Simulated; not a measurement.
# C3Si2: levels of theory, part 2 of 2

The task, for C3Si2: compare levels of theory; the runs are relaxing the atoms and harmonic vibrations.

DFT PBE0, Gaussian basis aug-cc-pV(T+d)Z, and further levels as typed in the inputs.

## Step 3: Harmonic vibrations

It takes the final geometry of step 2.

Contents of input.yaml:

```yaml
crystal:
  periodic: [false, false, false]
  atoms:
    - { symbol: Si, position_ang: [0.0, 0.0, -2.96638075] }
    - { symbol: C, position_ang: [0.0, 0.0, -1.28493192] }
    - { symbol: C, position_ang: [0.0, 0.0, 0.0] }
    - { symbol: C, position_ang: [0.0, 0.0, 1.28493192] }
    - { symbol: Si, position_ang: [0.0, 0.0, 2.96638075] }
basis:
  gaussian: { orbitals: "aug-cc-pV(T+d)Z.json" }
hamiltonian:
  xc: pbe0
phonons: {}
```

The run is started by

```bash
$ dft run input.yaml --threads 4 --pin off --max-ram 6144MiB --backend cpu --events-out ev --progress --plain --runs-dir out
```

What it wrote:

```text
Warning: RAYON_NUM_THREADS=4 ignored (pool sized by the plan → 4); use --threads N
Engine: dft, aarch64-unknown-linux-gnu
Functional definition: PBE0
  parameter a = 0.25
  parameter kappa = 0.804
  parameter beta = 0.06672455060314922
  exchange = (1 - a)*pbe_x(kappa = kappa, mu = beta*pi^2/3) + a*exact_x
  correlation = pbe_c(beta = beta)
1375 factors; their error is unknown
mean field evaluation 1: about -18833.1579 eV, gradient 8.0e1 eV
mean field evaluation 2: about -18672.8519 eV, gradient 2.0e2 eV
mean field evaluation 4: about -18850.4912 eV, gradient 2.6e1 eV
mean field evaluation 8: about -18852.1461 eV, gradient 3.9e-2 eV
mean field evaluation 16: about -18852.2516 eV, gradient 9.2e-5 eV
mean field -18852.25155171 eV, -692.8074660103 hartree, gradient 1.5e-5 eV, S^2 0.000000; 0 other end points of the search recorded, 0 dependent functions left out
the calculation of the forces begins
reference -18852.25159582 eV, -692.8074676311 hartree; 23, 23 occupied and 225, 225 virtual orbitals, 1375 factors
these checks for a lower state are left out or cut short: stability, starts, cluster_reference, orbital_swaps, neighbouring_geometries, increment
1375 factors; their error is unknown
mean field -18852.25155079 eV, -692.8074659765 hartree, gradient 1.3e-6 eV, S^2 0.000000; 0 other end points of the search recorded, 0 dependent functions left out
the calculation of the forces begins
reference -18852.25159490 eV, -692.8074675973 hartree; 23, 23 occupied and 225, 225 virtual orbitals, 1375 factors
these checks for a lower state are left out or cut short: stability, starts, cluster_reference, orbital_swaps, neighbouring_geometries, increment
1375 factors; their error is unknown
mean field evaluation 32: about -18852.2516 eV, gradient 1.3e-3 eV
mean field -18852.25155079 eV, -692.8074659765 hartree, gradient 1.3e-6 eV, S^2 0.000000; 0 other end points of the search recorded, 0 dependent functions left out
the calculation of the forces begins
reference -18852.25159490 eV, -692.8074675973 hartree; 23, 23 occupied and 225, 225 virtual orbitals, 1375 factors
these checks for a lower state are left out or cut short: stability, starts, cluster_reference, orbital_swaps, neighbouring_geometries, increment
1375 factors; their error is unknown
mean field -18852.25155079 eV, -692.8074659765 hartree, gradient 2.5e-6 eV, S^2 0.000000; 0 other end points of the search recorded, 0 dependent functions left out
the calculation of the forces begins
reference -18852.25159490 eV, -692.8074675973 hartree; 23, 23 occupied and 225, 225 virtual orbitals, 1375 factors
these checks for a lower state are left out or cut short: stability, starts, cluster_reference, orbital_swaps, neighbouring_geometries, increment
1375 factors; their error is unknown
mean field -18852.25155079 eV, -692.8074659765 hartree, gradient 2.5e-6 eV, S^2 0.000000; 0 other end points of the search recorded, 0 dependent functions left out
the calculation of the forces begins
reference -18852.25159490 eV, -692.8074675973 hartree; 23, 23 occupied and 225, 225 virtual orbitals, 1375 factors
these checks for a lower state are left out or cut short: stability, starts, cluster_reference, orbital_swaps, neighbouring_geometries, increment
1375 factors; their error is unknown
mean field -18852.25143799 eV, -692.8074618313 hartree, gradient 2.5e-6 eV, S^2 0.000000; 0 other end points of the search recorded, 0 dependent functions left out
the calculation of the forces begins
reference -18852.25148208 eV, -692.8074634516 hartree; 23, 23 occupied and 225, 225 virtual orbitals, 1375 factors
these checks for a lower state are left out or cut short: stability, starts, cluster_reference, orbital_swaps, neighbouring_geometries, increment
1375 factors; their error is unknown
mean field evaluation 64: about -18852.2514 eV, gradient 1.3e-3 eV
mean field -18852.25143882 eV, -692.8074618617 hartree, gradient 2.5e-6 eV, S^2 0.000000; 0 other end points of the search recorded, 0 dependent functions left out
the calculation of the forces begins
reference -18852.25148294 eV, -692.8074634829 hartree; 23, 23 occupied and 225, 225 virtual orbitals, 1375 factors
these checks for a lower state are left out or cut short: stability, starts, cluster_reference, orbital_swaps, neighbouring_geometries, increment
1375 factors; their error is unknown
mean field -18852.25154067 eV, -692.8074656048 hartree, gradient 2.4e-6 eV, S^2 0.000000; 0 other end points of the search recorded, 0 dependent functions left out
the calculation of the forces begins
reference -18852.25158478 eV, -692.8074672255 hartree; 23, 23 occupied and 225, 225 virtual orbitals, 1375 factors
these checks for a lower state are left out or cut short: stability, starts, cluster_reference, orbital_swaps, neighbouring_geometries, increment
1375 factors; their error is unknown
mean field -18852.25154067 eV, -692.8074656048 hartree, gradient 2.4e-6 eV, S^2 0.000000; 0 other end points of the search recorded, 0 dependent functions left out
the calculation of the forces begins
reference -18852.25158478 eV, -692.8074672255 hartree; 23, 23 occupied and 225, 225 virtual orbitals, 1375 factors
these checks for a lower state are left out or cut short: stability, starts, cluster_reference, orbital_swaps, neighbouring_geometries, increment
1375 factors; their error is unknown
mean field -18852.25154067 eV, -692.8074656048 hartree, gradient 2.4e-6 eV, S^2 0.000000; 0 other end points of the search recorded, 0 dependent functions left out
the calculation of the forces begins
reference -18852.25158478 eV, -692.8074672255 hartree; 23, 23 occupied and 225, 225 virtual orbitals, 1375 factors
these checks for a lower state are left out or cut short: stability, starts, cluster_reference, orbital_swaps, neighbouring_geometries, increment
1375 factors; their error is unknown
mean field evaluation 96: about -18852.2515 eV, gradient 1.3e-3 eV
mean field -18852.25154067 eV, -692.8074656048 hartree, gradient 2.5e-6 eV, S^2 0.000000; 0 other end points of the search recorded, 0 dependent functions left out
the calculation of the forces begins
reference -18852.25158478 eV, -692.8074672255 hartree; 23, 23 occupied and 225, 225 virtual orbitals, 1375 factors
these checks for a lower state are left out or cut short: stability, starts, cluster_reference, orbital_swaps, neighbouring_geometries, increment
1375 factors; their error is unknown
mean field -18852.25124169 eV, -692.8074546174 hartree, gradient 2.5e-6 eV, S^2 0.000000; 0 other end points of the search recorded, 0 dependent functions left out
the calculation of the forces begins
reference -18852.25128582 eV, -692.8074562388 hartree; 23, 23 occupied and 225, 225 virtual orbitals, 1375 factors
these checks for a lower state are left out or cut short: stability, starts, cluster_reference, orbital_swaps, neighbouring_geometries, increment
1375 factors; their error is unknown
mean field -18852.25124299 eV, -692.8074546652 hartree, gradient 2.7e-6 eV, S^2 0.000000; 0 other end points of the search recorded, 0 dependent functions left out
the calculation of the forces begins
reference -18852.25128708 eV, -692.8074562853 hartree; 23, 23 occupied and 225, 225 virtual orbitals, 1375 factors
these checks for a lower state are left out or cut short: stability, starts, cluster_reference, orbital_swaps, neighbouring_geometries, increment
1375 factors; their error is unknown
mean field -18852.25152322 eV, -692.8074649635 hartree, gradient 2.4e-6 eV, S^2 0.000000; 0 other end points of the search recorded, 0 dependent functions left out
the calculation of the forces begins
reference -18852.25156733 eV, -692.8074665842 hartree; 23, 23 occupied and 225, 225 virtual orbitals, 1375 factors
these checks for a lower state are left out or cut short: stability, starts, cluster_reference, orbital_swaps, neighbouring_geometries, increment
1375 factors; their error is unknown
mean field evaluation 128: about -18852.2515 eV, gradient 1.3e-3 eV
mean field -18852.25152322 eV, -692.8074649635 hartree, gradient 2.4e-6 eV, S^2 0.000000; 0 other end points of the search recorded, 0 dependent functions left out
the calculation of the forces begins
reference -18852.25156733 eV, -692.8074665842 hartree; 23, 23 occupied and 225, 225 virtual orbitals, 1375 factors
these checks for a lower state are left out or cut short: stability, starts, cluster_reference, orbital_swaps, neighbouring_geometries, increment
1375 factors; their error is unknown
mean field -18852.25152322 eV, -692.8074649635 hartree, gradient 2.4e-6 eV, S^2 0.000000; 0 other end points of the search recorded, 0 dependent functions left out
the calculation of the forces begins
reference -18852.25156733 eV, -692.8074665842 hartree; 23, 23 occupied and 225, 225 virtual orbitals, 1375 factors
these checks for a lower state are left out or cut short: stability, starts, cluster_reference, orbital_swaps, neighbouring_geometries, increment
1375 factors; their error is unknown
mean field -18852.25152322 eV, -692.8074649635 hartree, gradient 2.4e-6 eV, S^2 0.000000; 0 other end points of the search recorded, 0 dependent functions left out
the calculation of the forces begins
reference -18852.25156733 eV, -692.8074665842 hartree; 23, 23 occupied and 225, 225 virtual orbitals, 1375 factors
these checks for a lower state are left out or cut short: stability, starts, cluster_reference, orbital_swaps, neighbouring_geometries, increment
1375 factors; their error is unknown
mean field -18852.25117229 eV, -692.8074520668 hartree, gradient 2.9e-6 eV, S^2 0.000000; 0 other end points of the search recorded, 0 dependent functions left out
the calculation of the forces begins
reference -18852.25121639 eV, -692.8074536876 hartree; 23, 23 occupied and 225, 225 virtual orbitals, 1375 factors
these checks for a lower state are left out or cut short: stability, starts, cluster_reference, orbital_swaps, neighbouring_geometries, increment
1375 factors; their error is unknown
mean field evaluation 160: about -18852.2512 eV, gradient 1.3e-3 eV
mean field -18852.25117229 eV, -692.8074520668 hartree, gradient 1.0e-6 eV, S^2 0.000000; 0 other end points of the search recorded, 0 dependent functions left out
the calculation of the forces begins
reference -18852.25121639 eV, -692.8074536876 hartree; 23, 23 occupied and 225, 225 virtual orbitals, 1375 factors
Total energy: -18852.25159582 eV, -692.8074676311 hartree
Atom 0 at     0.000000     0.000000    -2.966381 Å, force     0.000000     0.000000     0.000001 eV/Å
Atom 1 at     0.000000     0.000000    -1.284932 Å, force    -0.000000    -0.000000    -0.000010 eV/Å
Atom 2 at     0.000000     0.000000     0.000000 Å, force    -0.000000    -0.000000     0.000000 eV/Å
Atom 3 at     0.000000     0.000000     1.284932 Å, force     0.000000     0.000000     0.000010 eV/Å
Atom 4 at     0.000000     0.000000     2.966381 Å, force    -0.000000     0.000000    -0.000001 eV/Å
Dipole moment:    -0.000000    -0.000000     0.000000 e Å
Vibrations: 79.88 79.88 195.49 195.49 475.32 572.20 572.20 931.41 1605.09 2064.99 cm⁻¹, zero-point energy 0.419807 eV
```

Run time: 1.9 min. Hardware: 4 threads of Arm Neoverse N1, shared host; peak memory 0.8 GiB.

Harmonic frequencies from the force constants, with rigid motions projected out (i: imaginary):

```tsv
mode	cm⁻¹
1	80
2	80
3	196
4	196
5	476
6	572
7	572
8	932
9	1606
10	2066
```

## Step 4: Relaxing the atoms: B3LYP, Gaussian basis aug-cc-pV(T+d)Z

Contents of input.yaml:

```yaml
relax:
  f_tol: 0.001
  max_steps: 200
crystal:
  periodic: [false, false, false]
  atoms:
    - { symbol: Si, position_ang: [0.0, 0.0, -2.98] }
    - { symbol: C, position_ang: [0.0, 0.0, -1.29] }
    - { symbol: C, position_ang: [0.0, 0.0, 0.0] }
    - { symbol: C, position_ang: [0.0, 0.0, 1.29] }
    - { symbol: Si, position_ang: [0.0, 0.0, 2.98] }
basis:
  gaussian: { orbitals: "aug-cc-pV(T+d)Z.json" }
hamiltonian:
  xc: { name: B3LYP }
```

The run is started by

```bash
$ dft run input.yaml --threads 4 --pin off --max-ram 6144MiB --backend cpu --events-out ev --progress --plain --runs-dir out
```

What it wrote:

```text
Warning: RAYON_NUM_THREADS=4 ignored (pool sized by the plan → 4); use --threads N
[... 2 set-up lines as earlier in the session ...]
Functional definition: B3LYP
  parameter a0 = 0.2
  parameter ax = 0.72
  parameter ac = 0.81
  exchange = (1 - a0 - ax)*slater_x + ax*b88_x + a0*exact_x
  correlation = (1 - ac)*vwn_rpa_c + ac*lyp_c
1369 factors; their error is unknown
mean field evaluation 1: about -18842.1094 eV, gradient 8.6e1 eV
mean field evaluation 2: about -18638.4625 eV, gradient 2.2e2 eV
mean field evaluation 4: about -18860.8660 eV, gradient 3.4e1 eV
mean field evaluation 8: about -18864.0045 eV, gradient 1.8e-1 eV
mean field evaluation 16: about -18864.0847 eV, gradient 1.7e-3 eV
mean field -18864.08466463 eV, -693.2423248895 hartree, gradient 1.9e-5 eV, S^2 0.000000; 0 other end points of the search recorded, 0 dependent functions left out
the calculation of the forces begins
reference -18864.08493568 eV, -693.2423348502 hartree; 23, 23 occupied and 225, 225 virtual orbitals, 1369 factors
relax step   1: F+E_penalty+E_count = -18864.08466463 eV  Δ(F+E_penalty+E_count) = +0.000e0 eV  max|allowed force component| = 1.999e-1 eV/Å  Δτ_max = 0.0000 Å  (38 SCF iters, accepted)
these checks for a lower state are left out or cut short: starts, cluster_reference, orbital_swaps, neighbouring_geometries, increment
1369 factors; their error is unknown
mean field -18864.08707575 eV, -693.2424134965 hartree, gradient 2.0e-5 eV, S^2 0.000000; 0 other end points of the search recorded, 0 dependent functions left out
the calculation of the forces begins
reference -18864.08734667 eV, -693.2424234523 hartree; 23, 23 occupied and 225, 225 virtual orbitals, 1369 factors
relax step   2: F+E_penalty+E_count = -18864.08707575 eV  Δ(F+E_penalty+E_count) = -2.411e-3 eV  max|allowed force component| = 7.394e-2 eV/Å  Δτ_max = 0.0068 Å  (40 SCF iters, accepted)
these checks for a lower state are left out or cut short: starts, cluster_reference, orbital_swaps, neighbouring_geometries, increment
1369 factors; their error is unknown
mean field evaluation 32: about -18864.0873 eV, gradient 5.9e-5 eV
mean field -18864.08727465 eV, -693.2424208060 hartree, gradient 2.1e-5 eV, S^2 0.000000; 0 other end points of the search recorded, 0 dependent functions left out
the calculation of the forces begins
reference -18864.08754549 eV, -693.2424307588 hartree; 23, 23 occupied and 225, 225 virtual orbitals, 1369 factors
relax step   3: F+E_penalty+E_count = -18864.08727465 eV  Δ(F+E_penalty+E_count) = -1.989e-4 eV  max|allowed force component| = 9.433e-3 eV/Å  Δτ_max = 0.0028 Å  (41 SCF iters, accepted)
these checks for a lower state are left out or cut short: starts, cluster_reference, orbital_swaps, neighbouring_geometries, increment
1369 factors; their error is unknown
mean field -18864.08727574 eV, -693.2424208457 hartree, gradient 1.3e-5 eV, S^2 0.000000; 0 other end points of the search recorded, 0 dependent functions left out
the calculation of the forces begins
reference -18864.08754656 eV, -693.2424307984 hartree; 23, 23 occupied and 225, 225 virtual orbitals, 1369 factors
relax step   4: F+E_penalty+E_count = -18864.08727574 eV  Δ(F+E_penalty+E_count) = -1.082e-6 eV  max|allowed force component| = 1.166e-4 eV/Å  Δτ_max = 0.0001 Å  (28 SCF iters, accepted)
1369 factors; their error is unknown
mean field -18864.08727574 eV, -693.2424208457 hartree, gradient 1.3e-5 eV, S^2 0.000000; 1 other end points of the search recorded, 0 dependent functions left out
the calculation of the forces begins
reference -18864.08754656 eV, -693.2424307984 hartree; 23, 23 occupied and 225, 225 virtual orbitals, 1369 factors
Total energy: -18864.08754656 eV, -693.2424307984 hartree
Atom 0 at    -0.000000    -0.000000    -2.970296 Å, force    -0.000000    -0.000000     0.000029 eV/Å
Atom 1 at    -0.000000     0.000000    -1.284945 Å, force     0.000000    -0.000000    -0.000117 eV/Å
Atom 2 at     0.000000     0.000000     0.000000 Å, force     0.000000     0.000000     0.000000 eV/Å
Atom 3 at     0.000000     0.000000     1.284945 Å, force    -0.000000     0.000000     0.000117 eV/Å
Atom 4 at    -0.000000    -0.000000     2.970296 Å, force     0.000000    -0.000000    -0.000029 eV/Å
Dipole moment:    -0.000000    -0.000000    -0.000000 e Å
```

Run time: 42 s. Hardware: 4 threads of Arm Neoverse N1, shared host; peak memory 0.79 GiB.

Step by step:

| step | E - E(step 1) (eV) | largest force component (eV/Å) |
| --- | --- | --- |
| 1 | 0.0000 | 0.1999 |
| 2 | -0.0024 | 0.0739 |
| 3 | -0.0026 | 0.0094 |
| 4 | -0.0026 | 0.0001 |

Step 1 is the start.

Before: Bond lengths: Si1–C2 1.690 Å, C2–C3 1.290 Å, C3–C4 1.290 Å, C4–Si5 1.690 Å. Angles: Si1–C2–C3 180.0°, C2–C3–C4 180.0°, C3–C4–Si5 180.0°.

After: Bond lengths: Si1–C2 1.685 Å, C2–C3 1.285 Å, C3–C4 1.285 Å, C4–Si5 1.685 Å. Angles: Si1–C2–C3 180.0°, C2–C3–C4 180.0°, C3–C4–Si5 180.0°.

## Step 5: Results

What follows sums up all 2 parts.

```
step                                  level  energy above the lowest (eV)  charge  2S+1 typed  ⟨S²⟩  dipole (D)     time
   2   PBE0, Gaussian basis aug-cc-pV(T+d)Z                         0.000       0           1  0.00        0.00     39 s
   3   PBE0, Gaussian basis aug-cc-pV(T+d)Z                         0.000       0           1  0.00        0.00  1.9 min
   4  B3LYP, Gaussian basis aug-cc-pV(T+d)Z                           n/a       0           1  0.00        0.00     42 s
```

Energies compare only among runs of one formula, size, charge, level and basis; each such set counts from its lowest member.

| quantity | value |
| --- | --- |
| harmonic frequencies (step 3) | 80 to 2066 cm⁻¹ |
| zero-point energy (step 3) | 0.420 eV |

**Reading.** In step 3 all modes are real: a minimum.
